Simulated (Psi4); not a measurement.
# r2SCAN/cc-pVDZ run of GeNH4Cl (SMILES [NH2][GeH2][Cl]), part 2 of 2

Psi4 1.11. The steps go on from the part before.

## Step 3: The distorted shape, same level

Contents of job.in:

```
memory 1600 mb

molecule system {
  0 1
  N
  Ge 1 1.817825
  Cl 2 2.17566 1 112.79902
  H 1 1.01041 2 114.97642 3 63.95289
  H 1 1.010337 4 109.06445 2 130.83004
  H 2 1.529861 1 108.67206 5 179.00947
  H 2 2.2947 6 115.10104 1 122.11281
  symmetry c1
}

set globals {
  basis cc-pVDZ
  puream true
  e_convergence 1e-09
  d_convergence 1e-08
  scf_type pk
  dft_radial_points 99
  dft_spherical_points 590
}

e, wfn = energy("r2scan", return_wfn=True)
oeprop(wfn, "MAYER_INDICES", "WIBERG_LOWDIN_INDICES", "LOWDIN_CHARGES", title="R2SCAN")
```

On the command line:

```console
psi4 job.in job.out -n 1
```

job.out:

```text
Psi4 1.11 release

   => Loading Basis Set <=

    Name: CC-PVDZ
    Role: ORBITAL
    Keyword: BASIS

         ---------------------------------------------------------
                                   SCF
                              RKS Reference
                        1 Threads,   1525 MiB Core
         ---------------------------------------------------------

  ==> Geometry <==

    Molecular point group: c1
    Full point group: C1

    Geometry (in Angstrom), charge = 0, multiplicity = 1:

       Center              X                  Y                   Z               Mass
    ------------   -----------------  -----------------  -----------------  -----------------
         N           -0.005124088525     0.545892958471    -1.823625000749    14.003074004430
         GE          -0.005124088525     0.545892958471    -0.005800000749    73.921177761000
         CL          -0.005124088525    -1.459782246232     0.837267854671    34.968852682000
         H           -0.828015423240     0.143704147921    -2.250265809884     1.007825032230
         H            0.817765789677     0.143854600467    -2.250237542308     1.007825032230
         H           -1.296158888771     1.204537706982     0.483986604960     1.007825032230
         H            1.931234386153     1.533905381460     0.729043791877     1.007825032230

  Running in c1 symmetry.

  Rotational constants: A =      0.39050  B =      0.10734  C =      0.09027 [cm^-1]
  Rotational constants: A =  11706.76849  B =   3218.00031  C =   2706.36169 [MHz]
  Nuclear repulsion =  270.292823758584746

  Charge       = 0
  Multiplicity = 1
  Electrons    = 60
  Nalpha       = 30
  Nbeta        = 30

  ==> Algorithm <==

  SCF Algorithm Type is PK.
  DIIS enabled.
  MOM disabled.
  Fractional occupation disabled.
  Guess Type is SAD.
  Energy threshold   = 1.00e-09
  Density threshold  = 1.00e-08
  Integral threshold = 1.00e-12

  ==> Primary Basis <==

  Basis Set: CC-PVDZ
    Blend: CC-PVDZ
    Number of shells: 37
    Number of basis functions: 79
    Number of Cartesian functions: 83
    Spherical Harmonics?: true
    Max angular momentum: 2

  ==> DFT Potential <==

   => LibXC <=

    Version 7.1.2

   => Composite Functional: R2SCAN <=

    r2SCAN Meta-GGA XC Functional  (0.1021/acs.jpclett.0c02405)

    Deriv               =              1
    GGA                 =           TRUE
    Meta                =           TRUE

    Exchange Hybrid     =          FALSE
    MP2 Hybrid          =          FALSE

   => Exchange Functionals <=

    1.0000   XC_MGGA_X_R2SCAN

   => Correlation Functionals <=

    1.0000   XC_MGGA_C_R2SCAN

   => LibXC Density Thresholds  <==

    XC_MGGA_C_R2SCAN:  1.00E-15
    XC_MGGA_X_R2SCAN:  1.00E-11

   => Molecular Quadrature <=

    Radial Scheme          =       TREUTLER
    Pruning Scheme         =           NONE
    Nuclear Scheme         =       TREUTLER

    Blocking Scheme        =         OCTREE
    BS radius alpha        =              1
    Pruning alpha          =              1
    Radial Points          =             99
    Spherical Points       =            590
    Total Points           =         387668
    Total Blocks           =           2807
    Max Points             =            256
    Max Functions          =             79
    Weights Tolerance      =       1.00E-15

  ==> Integral Setup <==

  Using in-core PK algorithm.
   Calculation information:
      Number of atoms:                   7
      Number of AO shells:              37
      Number of primitives:            182
      Number of atomic orbitals:        83
      Number of basis functions:        79

      Integral cutoff                 1.00e-12
      Number of threads:                 1

  Performing in-core PK
  Using 9988760 doubles for integral storage.
  We computed 242738 shell quartets total.
  Whereas there are 247456 unique shell quartets.

  ==> DiskJK: Disk-Based J/K Matrices <==

    J tasked:                  Yes
    K tasked:                   No
    wK tasked:                  No
    Memory [MiB]:              297
    Schwarz Cutoff:          1E-12

  Cached 33.3% of DFT collocation blocks in 0.649 [GiB].

  Minimum eigenvalue in the overlap matrix is 1.5859185706E-02.
  Reciprocal condition number of the overlap matrix is 3.5893913694E-03.
    Using symmetric orthogonalization.

  ==> Pre-Iterations <==

  SCF Guess: Superposition of Atomic Densities via on-the-fly atomic UHF (no occupation information).

   -------------------------
    Irrep   Nso     Nmo
   -------------------------
     A         79      79
   -------------------------
    Total      79      79
   -------------------------

  ==> Iterations <==

                        Total Energy        Delta E     RMS |[F,P]|

   @RKS iter SAD: -2590.64889619963651   -2.59065e+03   0.00000e+00
   @RKS iter   1: -2593.26419738120967   -2.61530e+00   1.64345e-02 ADIIS/DIIS
   @RKS iter   2: -2592.53338359603822    7.30814e-01   2.44156e-02 ADIIS/DIIS
   @RKS iter   3: -2594.19092813877978   -1.65754e+00   3.58294e-03 ADIIS/DIIS
   @RKS iter   4: -2594.19096923427969   -4.10955e-05   3.57221e-03 ADIIS/DIIS
   @RKS iter   5: -2594.23818535351211   -4.72161e-02   3.62290e-04 ADIIS/DIIS
   @RKS iter   6: -2594.23885723475178   -6.71881e-04   1.07337e-04 ADIIS/DIIS
   @RKS iter   7: -2594.23893571147255   -7.84767e-05   4.17431e-05 DIIS
   @RKS iter   8: -2594.23894990836197   -1.41969e-05   9.00677e-06 DIIS
   @RKS iter   9: -2594.23895033031567   -4.21954e-07   2.17288e-06 DIIS
   @RKS iter  10: -2594.23895034805946   -1.77438e-08   3.17465e-07 DIIS
   @RKS iter  11: -2594.23895034840052   -3.41061e-10   6.02487e-08 DIIS
   @RKS iter  12: -2594.23895034841416   -1.36424e-11   1.10375e-08 DIIS
   @RKS iter  13: -2594.23895034841416    0.00000e+00   2.50099e-09 DIIS
  Energy and wave function converged.

  ==> Post-Iterations <==

   Electrons on quadrature grid:
      Ntotal   =   60.0000001445 ; deviation = 1.445e-07

    Orbital Energies [Eh]
    ---------------------

    Doubly Occupied:

       1A   -398.257787     2A   -101.192684     3A    -49.692698
       4A    -44.184550     5A    -44.183693     6A    -44.182897
       7A    -14.185004     8A     -9.356665     9A     -7.099787
      10A     -7.093126    11A     -7.092848    12A     -6.235452
      13A     -4.387919    14A     -4.385486    15A     -4.383332
      16A     -1.195377    17A     -1.193780    18A     -1.191958
      19A     -1.190524    20A     -1.189484    21A     -0.833883
      22A     -0.770941    23A     -0.520617    24A     -0.470489
      25A     -0.385047    26A     -0.356631    27A     -0.310915
      28A     -0.291330    29A     -0.258088    30A     -0.251674

    Virtual:

      31A     -0.100338    32A     -0.000863    33A      0.017185
      34A      0.056031    35A      0.106369    36A      0.127928
      37A      0.247183    38A      0.260343    39A      0.315209
      40A      0.321585    41A      0.339588    42A      0.394156
      43A      0.416723    44A      0.458348    45A      0.492067
      46A      0.538571    47A      0.582859    48A      0.602105
      49A      0.607944    50A      0.658968    51A      0.683817
      52A      0.702299    53A      0.722802    54A      0.786758
      55A      0.790842    56A      0.820812    57A      0.824750
      58A      0.857986    59A      0.889393    60A      0.924665
      61A      1.145473    62A      1.164944    63A      1.296195
      64A      1.344840    65A      1.361500    66A      1.428324
      67A      1.455186    68A      1.506813    69A      1.555120
      70A      1.640411    71A      1.783928    72A      1.875502
      73A      1.973855    74A      2.019767    75A      2.265925
      76A      2.277163    77A      2.448388    78A      2.789647
      79A      2.982016

    Final Occupation by Irrep:
              A
    DOCC [    30 ]
    NA   [    30 ]
    NB   [    30 ]

  @RKS Final Energy: -2594.23895034841416

   => Energetics <=

    Nuclear Repulsion Energy =            270.2928237585847455
    One-Electron Energy =               -4144.3242343388856170
    Two-Electron Energy =                1395.3231917760431315
    DFT Exchange-Correlation Energy =    -115.5307315441563389
    Empirical Dispersion Energy =           0.0000000000000000
    VV10 Nonlocal Energy =                  0.0000000000000000
    Total Energy =                      -2594.2389503484141642

Computation Completed

Properties will be evaluated at   0.000000,   0.000000,   0.000000 [a0]

Properties computed using the SCF density matrix

 Multipole Moments:

 ------------------------------------------------------------------------------------
     Multipole            Electronic (a.u.)      Nuclear  (a.u.)        Total (a.u.)
 ------------------------------------------------------------------------------------

 L = 1.  Multiply by 2.5417464519 to convert [e a0] to [Debye]
 Dipole X            :         -1.0320599            0.6384948           -0.3935651
 Dipole Y            :          1.0999932           -0.9457531            0.1542401
 Dipole Z            :          2.9953762           -3.7887014           -0.7933252
 Magnitude           :                                                    0.8989151

 ------------------------------------------------------------------------------------

	total time  =        134 seconds =       2.23 minutes

Properties will be evaluated at   0.000000,   0.000000,   0.000000 [a0]

Properties computed using the R2SCAN density matrix

  Lowdin Charges: (a.u.)
   Center  Symbol    Alpha    Beta     Spin     Total
       1     N     3.57013  3.57013  0.00000 -0.14026
       2    GE    15.88233 15.88233  0.00000  0.23534
       3    CL     8.54507  8.54507  0.00000 -0.09015
       4     H     0.47121  0.47121  0.00000  0.05758
       5     H     0.47099  0.47099  0.00000  0.05801
       6     H     0.51982  0.51982  0.00000 -0.03963
       7     H     0.54045  0.54045  0.00000 -0.08090

  Total alpha = 30.00000, Total beta = 30.00000, Total charge =  0.00000

  Mayer Bond Indices:

  Irrep: 1 Size: 7 x 7

                 1                   2                   3                   4                   5

    1     0.00000000000000     1.16664260706401     0.04113119511318     0.96377190654585     0.96865943550108
    2     1.16664260706401     0.00000000000000     0.96908613031845     0.02304410110576     0.01968982632141
    3     0.04113119511318     0.96908613031845     0.00000000000000     0.00199415047404     0.00157380111970
    4     0.96377190654585     0.02304410110576     0.00199415047404     0.00000000000000     0.00846244385417
    5     0.96865943550108     0.01968982632141     0.00157380111970     0.00846244385417     0.00000000000000
    6     0.01380356331071     0.89691954302139     0.02114772158404    -0.00048721537549     0.00825253331042
    7     0.02628345277823     0.84131499881146     0.06381684607152     0.01410931482034    -0.00071999961819

                 6                   7

    1     0.01380356331071     0.02628345277823
    2     0.89691954302139     0.84131499881146
    3     0.02114772158404     0.06381684607152
    4    -0.00048721537549     0.01410931482034
    5     0.00825253331042    -0.00071999961819
    6     0.00000000000000     0.04062581758932
    7     0.04062581758932     0.00000000000000

  Atomic Valences:

 #  #
 Irrep: 1
      1:    3.180292160313044
      2:    3.916697206642464
      3:    1.098749844680911
      4:    1.010894701424658
      5:    1.005918040488589
      6:    0.980261963440393
      7:    0.985430430452675

  Wiberg Bond Indices using Orthogonal Lowdin Orbitals:

  Irrep: 1 Size: 7 x 7

                 1                   2                   3                   4                   5

    1     0.00000000000000     1.32708172694106     0.06370717914081     1.04737581155607     1.05220615636979
    2     1.32708172694106     0.00000000000000     1.31290231425707     0.07209958919462     0.07282822136054
    3     0.06370717914081     1.31290231425707     0.00000000000000     0.00505213593998     0.00470563628281
    4     1.04737581155607     0.07209958919462     0.00505213593998     0.00000000000000     0.05239485556992
    5     1.05220615636979     0.07282822136054     0.00470563628281     0.05239485556992     0.00000000000000
    6     0.02194290883165     0.97504387698859     0.03143887452679     0.00228492216683     0.00840412979687
    7     0.02790711049321     0.85896111077805     0.06853196967926     0.01512228469471     0.00259997184835

                 6                   7

    1     0.02194290883165     0.02790711049321
    2     0.97504387698859     0.85896111077805
    3     0.03143887452679     0.06853196967926
    4     0.00228492216683     0.01512228469471
    5     0.00840412979687     0.00259997184835
    6     0.00000000000000     0.02881663586828
    7     0.02881663586828     0.00000000000000

  Atomic Valences:

 #  #
 Irrep: 1
      1:    3.540220893332595
      2:    4.618916839519926
      3:    1.486338109826720
      4:    1.194329599122133
      5:    1.193138971228287
      6:    1.067931348179017
      7:    1.001939083361869

    Psi4 run time: 0:02:14.22
```

Wall time 2.3 min (1 thread of AMD EPYC, shared host); peak memory 1.2 GiB.

## Step 4: Results

The summary covers parts 1 to 2.

At r2SCAN/cc-pVDZ:

```
                                                          quantity           value
                                         first shape: total energy  -2594.31102 Eh
                                        first shape: dipole moment          1.99 D
                                          first shape: HOMO energy        -6.61 eV
                                          first shape: LUMO energy        -0.13 eV
                                        first shape: HOMO–LUMO gap         6.48 eV
                                     distorted shape: total energy  -2594.23895 Eh
                                    distorted shape: dipole moment          2.28 D
                                      distorted shape: HOMO energy        -6.85 eV
                                      distorted shape: LUMO energy        -2.73 eV
                                    distorted shape: HOMO–LUMO gap         4.12 eV
energy change with the Ge2–H7 bond stretched from 1.530 to 2.295 Å        1.961 eV
```

With the Ge2–H7 bond stretched from 1.530 to 2.295 Å the energy rises by 1.96 eV (45 kcal/mol). The first shape isn't relaxed at this level, so the change isn't measured from a minimum.
